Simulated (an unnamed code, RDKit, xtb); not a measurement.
**C2H6BrNSi2: which of the isomers drawn lies lowest?**

A sample of isomers of C2H6BrNSi2 is drawn. Aim: find which of them has the lowest free energy at 298.15 K, then its properties. The sample is small against all isomers, and the most stable one of this formula need not be in it.

Plan: many cheap relaxations first (GFN2-xTB), then density-functional screening, relaxation at PBE-D3(BJ)/def2-SVP, vibrations (at GFN2-xTB) and a final energy. The numbers are computed, not measured.

## Step 1: Drawing up candidates

Isomers were taken from a list of plausible structures; this is a sample, not all of them. That gives 3 candidates.

```csv
label,SMILES,spin
c022,C#CN([SiH3])[SiH2]Br,singlet
c497,C#C[SiH2]N[SiH2]Br,singlet
c821,C#C[Si@@H](Br)N[SiH3],singlet
```

Candidates are built by distance geometry, with a force field where one applies, in up to four conformers (letters a to d).

## Step 2: Cheap relaxation of all starts

All 11 starts are relaxed the same way. One of them, c497a (taken from a list of positional isomers, embedded by distance geometry and MMFF94), in full:

Contents of start.xyz:

```xyz
12
c497a
C     -1.514709    -0.936293    -0.827606
C     -0.542592    -0.199413    -1.013772
Br     4.058681    -0.617062     1.853677
N      1.968018     0.790168     0.101135
Si     0.914091     0.880718    -1.235379
Si     2.927630    -0.583287     0.000299
H     -2.334861    -1.609792    -0.659102
H      1.622486     0.534277    -2.511529
H      0.454834     2.295276    -1.359096
H      1.439372     0.827313     0.904104
H      2.003319    -1.791431     0.023066
H      3.768961    -0.557270    -1.174547
```

The run is started by

```
$ xtb start.xyz --gfn 2 --opt
```

Log (excerpt; [...] marks lines left out):

```text
* xtb version 6.7.1
[...]
          :  # basis functions                  48          :
[...]
          :  # electrons                        34          :
[...]
          :  Hamiltonian                  GFN2-xTB          :
[...]
          :  net charge                          0          :
          :  unpaired electrons                  0          :
[...]
   *** convergence criteria satisfied after 16 iterations ***
[...]
   *** GEOMETRY OPTIMIZATION CONVERGED AFTER 34 ITERATIONS ***
[...]
   *** convergence criteria satisfied after 3 iterations ***
[...]
         ::                     SUMMARY                     ::
         :::::::::::::::::::::::::::::::::::::::::::::::::::::
         :: total energy             -17.829634243407 Eh    ::
         :: gradient norm              0.000711839685 Eh/a0 ::
         :: HOMO-LUMO gap              4.822942032222 eV    ::
         ::.................................................::
         :: SCC energy               -18.074426555825 Eh    ::
         :: -> isotropic ES            0.047538970702 Eh    ::
         :: -> anisotropic ES         -0.006039804845 Eh    ::
         :: -> anisotropic XC         -0.009678920526 Eh    ::
         :: -> dispersion             -0.010148672912 Eh    ::
         :: repulsion energy           0.244792312418 Eh    ::
         :: add. restraining           0.000000000000 Eh    ::
         :: total charge               0.000000000000 e     ::
         :::::::::::::::::::::::::::::::::::::::::::::::::::::
[...]
        17        2.0000           -0.4040192             -10.9939 (HOMO)
        18                         -0.2267793              -6.1710 (LUMO)
[...]
     #   Z          covCN         q      C6AA      α(0)
     1   6 C        1.910    -0.074    33.138     9.297
     2   6 C        1.861    -0.130    34.800     9.529
     3  35 Br       0.831    -0.238   191.423    22.307
     4   7 N        2.503    -0.456    32.029     8.405
     5  14 Si       3.652     0.509    97.275    18.909
     6  14 Si       3.603     0.537    97.143    18.927
     7   1 H        0.928     0.078     2.003     2.213
     8   1 H        0.918    -0.101     5.599     3.701
     9   1 H        0.919    -0.092     5.306     3.603
    10   1 H        0.862     0.159     1.338     1.812
    11   1 H        0.920    -0.095     5.399     3.634
    12   1 H        0.921    -0.096     5.428     3.644
[...]
     #   Z sym  total        # sym  WBO       # sym  WBO       # sym  WBO
 ---------------------------------------------------------------------------
     1   6 C    3.973 --     2 C    2.922     7 H    0.966
     2   6 C    3.945 --     1 C    2.922     5 Si   0.922
     3  35 Br   1.173 --     6 Si   1.058
     4   7 N    3.281 --     6 Si   1.112     5 Si   1.002    10 H    0.962
     5  14 Si   3.768 --     4 N    1.002     2 C    0.922     8 H    0.882
                             9 H    0.880
     6  14 Si   3.933 --     4 N    1.112     3 Br   1.058    12 H    0.879
                            11 H    0.875
     7   1 H    0.994 --     1 C    0.966
     8   1 H    0.990 --     5 Si   0.882
     9   1 H    0.991 --     5 Si   0.880
    10   1 H    0.975 --     4 N    0.962
    11   1 H    0.991 --     6 Si   0.875
[...]
molecular dipole:
                 x           y           z       tot (Debye)
 q only:       -0.678       0.021      -0.626
   full:       -1.661      -0.311      -1.760       6.201
molecular quadrupole (traceless):
[...]
          | TOTAL ENERGY              -17.829634243407 Eh   |
          | GRADIENT NORM               0.000711839685 Eh/α |
          | HOMO-LUMO GAP               4.822942032222 eV   |
           -------------------------------------------------
[...]
```

## Step 3: What the search left

11 of the 11 relaxations converged; 2 ended on a minimum already found. 9 distinct structures remain:

```csv
label,start,SMILES after,spin,energy (kcal/mol)
c022c,drawn,C#CN([SiH3])[SiH2]Br,singlet,0.0
c022b,drawn,C#CN([SiH3])[SiH2]Br,singlet,0.1
c497a,drawn,C#C[SiH2]N[SiH2]Br,singlet,7.7
c497c,drawn,C#C[SiH2]N[SiH2]Br,singlet,7.8
c497b,drawn,C#C[SiH2]N[SiH2]Br,singlet,7.9
c497d,drawn,C#C[SiH2]N[SiH2]Br,singlet,7.9
c821a,drawn,C#C[Si@@H](Br)N[SiH3],singlet,10.7
c821d,drawn,C#C[Si@@H](Br)N[SiH3],singlet,10.9
c821c,drawn,C#C[Si@@H](Br)N[SiH3],singlet,11.3
```

## Step 4: Second filter: single points

A choice of the minima (the low ones first, few conformers of a pattern, up to a cap) and the lowest that fell apart get a single point at r2SCAN-D4/def2-SVP on the tight-binding geometry, and one at HF/STO-3G for comparison. The lowest singlets are also tried as triplets at the same geometry (label ending in t). Within 40 kcal/mol but not screened, among others: c497b, c497d, c821c. The first, c022c:

Contents of input.yaml:

```yaml
crystal:
  periodic: [false, false, false]
  atoms:
    - {symbol: C, position_ang: [-0.880190, -2.081374, -0.290901]}
    - {symbol: C, position_ang: [-0.166802, -1.143467, -0.504153]}
    - {symbol: Br, position_ang: [3.581037, 1.108897, -0.347425]}
    - {symbol: "N", position_ang: [0.645392, -0.090354, -0.705234]}
    - {symbol: Si, position_ang: [0.177894, 0.924315, -2.069052]}
    - {symbol: Si, position_ang: [1.789571, 0.197034, 0.563469]}
    - {symbol: H, position_ang: [-1.497319, -2.915063, -0.152216]}
    - {symbol: H, position_ang: [1.227619, 1.924804, -2.197952]}
    - {symbol: H, position_ang: [0.085052, 0.019780, -3.211213]}
    - {symbol: H, position_ang: [-1.113670, 1.529665, -1.736666]}
    - {symbol: H, position_ang: [1.306626, 1.164194, 1.540156]}
    - {symbol: H, position_ang: [2.200983, -1.081803, 1.113613]}
basis:
  gaussian:
    orbitals: def2-SVP
output: {orbitals: {seedname: orbitals}}
hamiltonian:
  xc: {name: r2SCAN}
  dispersion: d4
scf:
  lower_state_search: off
```

The run is started by

```
$ dft run input.yaml --threads 2 --pin off --max-ram 5220MiB --events-out events.jsonl --progress --plain --runs-dir runs
```

Log (excerpt; [...] marks lines left out):

```text
Warning: RAYON_NUM_THREADS=2 ignored (pool sized by the plan → 2); use --threads N
Functional definition: r2SCAN
  name "r2SCAN"
[...]
1573 factors; their error is unknown
[...]
mean field -89443.16300760 eV, -3286.9756137758 hartree, gradient 8.7e-6 eV, S^2 0.000000; 0 other end points of the search recorded, 0 dependent functions left out
reference -89443.16301906 eV, -3286.9756141970 hartree; 44, 44 occupied and 96, 96 virtual orbitals, 1573 factors
Total energy: -89443.25764880 eV, -3286.9790917757 hartree
Checks for a lower state left out: stability, starts, cluster_reference, orbital_swaps, neighbouring_geometries, increment
```

Wall time 1.7 s (2 threads of Intel Xeon 6975P-C (Granite Rapids), shared host).

Relative energies in kcal/mol, each column from its lowest structure that stays in one piece:

```csv
label,SMILES,spin,GFN2-xTB,HF/STO-3G,r2SCAN-D4/def2-SVP
c497c,C#C[SiH2]N[SiH2]Br,singlet,7.8,0.0,0.0
c821d,C#C[Si@@H](Br)N[SiH3],singlet,10.9,1.0,0.4
c821a,C#C[Si@@H](Br)N[SiH3],singlet,10.7,2.8,2.0
c497a,C#C[SiH2]N[SiH2]Br,singlet,7.7,2.3,2.0
c022b,C#CN([SiH3])[SiH2]Br,singlet,0.1,11.8,18.4
c022c,C#CN([SiH3])[SiH2]Br,singlet,0.0,14.1,19.9
c497ct,C#C[SiH2]N[SiH2]Br,triplet,–,–,113.1
c821dt,C#C[Si@@H](Br)N[SiH3],triplet,–,–,114.8
```

Measured from c497c, GFN2-xTB misplaces c022c by 28 kcal/mol against r2SCAN-D4/def2-SVP, so minima dropped on its energies alone could hide the lowest isomer.

## Step 5: Refinement at PBE-D3(BJ)/def2-SVP

3 candidates are relaxed at PBE-D3(BJ)/def2-SVP (chosen among the lowest in one piece, one conformer a pattern). The first, c497c:

Contents of input.yaml:

```yaml
basis:
  gaussian:
    orbitals: def2-SVP
crystal:
  periodic: [false, false, false]
  atoms:
    - {symbol: C, position_ang: [-1.870553, -1.216237, 0.037502]}
    - {symbol: C, position_ang: [-0.975728, -0.495945, 0.394285]}
    - {symbol: Br, position_ang: [1.337131, -3.497048, 0.002226]}
    - {symbol: "N", position_ang: [1.946346, -0.315801, 0.400391]}
    - {symbol: Si, position_ang: [0.490988, 0.505019, 0.910310]}
    - {symbol: Si, position_ang: [2.516505, -1.850589, 0.908530]}
    - {symbol: H, position_ang: [-2.661947, -1.838134, -0.268554]}
    - {symbol: H, position_ang: [0.523800, 1.796966, 0.226502]}
    - {symbol: H, position_ang: [0.546003, 0.572675, 2.372005]}
    - {symbol: H, position_ang: [2.374541, 0.050093, -0.433526]}
    - {symbol: H, position_ang: [3.869775, -2.024867, 0.411197]}
    - {symbol: H, position_ang: [2.316352, -1.988526, 2.338052]}
relax:
  f_tol: 0.006
hamiltonian:
  xc: pbe
  dispersion: d3bj
scf:
  lower_state_search: off
```

The run is started by

```
$ dft run input.yaml --threads 2 --pin off --max-ram 5220MiB --events-out events.jsonl --progress --plain --runs-dir runs
```

Log (excerpt; [...] marks lines left out):

```text
Warning: RAYON_NUM_THREADS=2 ignored (pool sized by the plan → 2); use --threads N
[...]
Functional definition: PBE
  name "PBE"
[...]
1573 factors; their error is unknown
[...]
mean field -89424.13753525 eV, -3286.2764405630 hartree, gradient 8.6e-7 eV, S^2 0.000000; 0 other end points of the search recorded, 0 dependent functions left out
[...]
reference -89424.13757705 eV, -3286.2764420992 hartree; 44, 44 occupied and 96, 96 virtual orbitals, 1573 factors
relax step   1: F+E_penalty+E_count = -89424.50231719 eV  Δ(F+E_penalty+E_count) = +0.000e0 eV  max|allowed force component| = 1.991e0 eV/Å  Δτ_max = 0.0000 Å  (20 SCF iters, accepted)
[...]
relax step   5: F+E_penalty+E_count = -89424.72697406 eV  Δ(F+E_penalty+E_count) = -7.052e-3 eV  max|allowed force component| = 3.993e-2 eV/Å  Δτ_max = 0.0991 Å  (19 SCF iters, accepted)
[...]
Atom 3 at     1.870467    -0.466125     0.267901 Å, force    -0.000237     0.000595    -0.000837 eV/Å
Atom 4 at     0.445331     0.310803     0.946485 Å, force     0.000572    -0.000717     0.001023 eV/Å
Atom 5 at     2.748585    -1.812593     0.935051 Å, force    -0.000877    -0.000252     0.000067 eV/Å
Atom 6 at    -3.078819    -1.307838    -0.537784 Å, force    -0.000004    -0.000136    -0.000048 eV/Å
Atom 7 at     0.468342     1.772178     0.603610 Å, force     0.000076     0.000341    -0.000056 eV/Å
Atom 8 at     0.508957     0.101597     2.429533 Å, force    -0.000214     0.000370    -0.000355 eV/Å
Atom 9 at     2.026039    -0.298453    -0.733153 Å, force    -0.000610    -0.000154     0.000593 eV/Å
Atom 10 at     4.134592    -1.823382     0.366218 Å, force     0.000252    -0.000199     0.000363 eV/Å
Atom 11 at     2.729435    -1.679821     2.425616 Å, force     0.000437    -0.000139    -0.000451 eV/Å
Dipole moment:    -0.015889     0.284358    -0.173413 e Å
Checks for a lower state left out: stability, starts, cluster_reference, orbital_swaps, neighbouring_geometries, increment
```

It took 25 s on 2 threads of Intel Xeon 6975P-C (Granite Rapids), shared host.

Energy change by step (eV): 0.0000, -0.1968, -0.2126, -0.2176, -0.2247, -0.2279, -0.2290, -0.2264, -0.2322, -0.2335, -0.2344, -0.2348, -0.2355, -0.2357, -0.2360, -0.2361, -0.2362, -0.2362, -0.2362.

After the run. Bond lengths: C1–C2 1.229 Å, C2–Si5 1.841 Å, N4–Si5 1.759 Å, Br3–Si6 2.258 Å, N4–Si6 1.740 Å, C1–H7 1.083 Å, Si5–H8 1.501 Å, Si5–H9 1.499 Å, N4–H10 1.027 Å, Si6–H11 1.498 Å, Si6–H12 1.497 Å. Some angles: C1–C2–Si5 179.0°, C2–Si5–N4 112.8°, Si5–N4–Si6 127.0°, Br3–Si6–N4 113.9°, C2–C1–H7 179.7°, C2–Si5–H8 107.8°, C2–Si5–H9 109.3°, N4–Si5–H8 109.2°, N4–Si5–H9 106.6°, Si5–N4–H10 115.3°.

[end of part 1 of 2]
